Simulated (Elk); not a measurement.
# Eu (bcc type): the cost of one run

Program: Elk 11.2.3 with local patches. Level of theory: DFT PBEsol, with the methods named in each step. These are calculated values, not measurements.

1 further run of the same task is left out (it didn't finish).

**1. Starting point**

Symmetry: Im-3m, No. 229, cubic system. The conventional cell has a = 4.388 Å, b = 4.388 Å, c = 4.388 Å, α = 90.00°, β = 90.00°, γ = 90.00°. Eu (site symmetry m-3m) is surrounded by 8 Eu at 3.80 Å.

Structure file:

```
CELL_PARAMETERS angstrom
-4.38791 4.38791 4.38791
4.38791 -4.38791 4.38791
4.38791 4.38791 -4.38791
ATOMIC_POSITIONS crystal
Eu 0.00000 0.00000 0.00000
Eu 0.00000 0.00000 0.50000
Eu 0.00000 0.50000 0.00000
Eu 0.00000 0.50000 0.50000
Eu 0.50000 0.00000 0.00000
Eu 0.50000 0.00000 0.50000
Eu 0.50000 0.50000 0.00000
Eu 0.50000 0.50000 0.50000
```

Elk's input and logs are in atomic units (hartree, bohr).

Atoms are numbered in the order of the input: Eu1, Eu2, Eu3, Eu4, Eu5, Eu6, Eu7, Eu8.

**2. Ground state, Elk**

elk.in reads:

```
tasks
  0

xctype
  22

rgkmax
  7.0

gmaxvr
  12.0

lmaxapw
  8

lmaxo
  6

lmaxi
  3

nrmtscf
  1.5

nempty
  12

epspot
  1e-06

epsengy
  1e-05

maxscl
  120

lradstp
  4

swidth
  0.003

reducebf
  0.5

spinpol
  .true.

sppath
  './'

avec
  -8.29195665092 8.29195665092 8.29195665092
  8.29195665092 -8.29195665092 8.29195665092
  8.29195665092 8.29195665092 -8.29195665092

atoms
  1
  'Eu.in'
  8
  0.000000000000 0.000000000000 0.000000000000   0.000 0.000 -0.500
  0.000000000000 0.000000000000 0.500000000000   0.000 0.000 -0.500
  0.000000000000 0.500000000000 0.000000000000   0.000 0.000 -0.500
  0.000000000000 0.500000000000 0.500000000000   0.000 0.000 -0.500
  0.500000000000 0.000000000000 0.000000000000   0.000 0.000 -0.500
  0.500000000000 0.000000000000 0.500000000000   0.000 0.000 -0.500
  0.500000000000 0.500000000000 0.000000000000   0.000 0.000 -0.500
  0.500000000000 0.500000000000 0.500000000000   0.000 0.000 -0.500

ngridk
  4 4 4
```

The species files are Elk's own, with the muffin-tin radius (rmt) typed in their fifth line:

```
Eu.in: 0.251976E-06    3.0800    52.2803    700    : rminsp, rmt, rmaxsp, nrmt
```

Command:

```console
$ OMP_NUM_THREADS=2 elk
```

What time and memory should one allow on 2 threads of Arm Neoverse V2, shared host?

About 3.4 min, with a peak of 0.34 GiB.
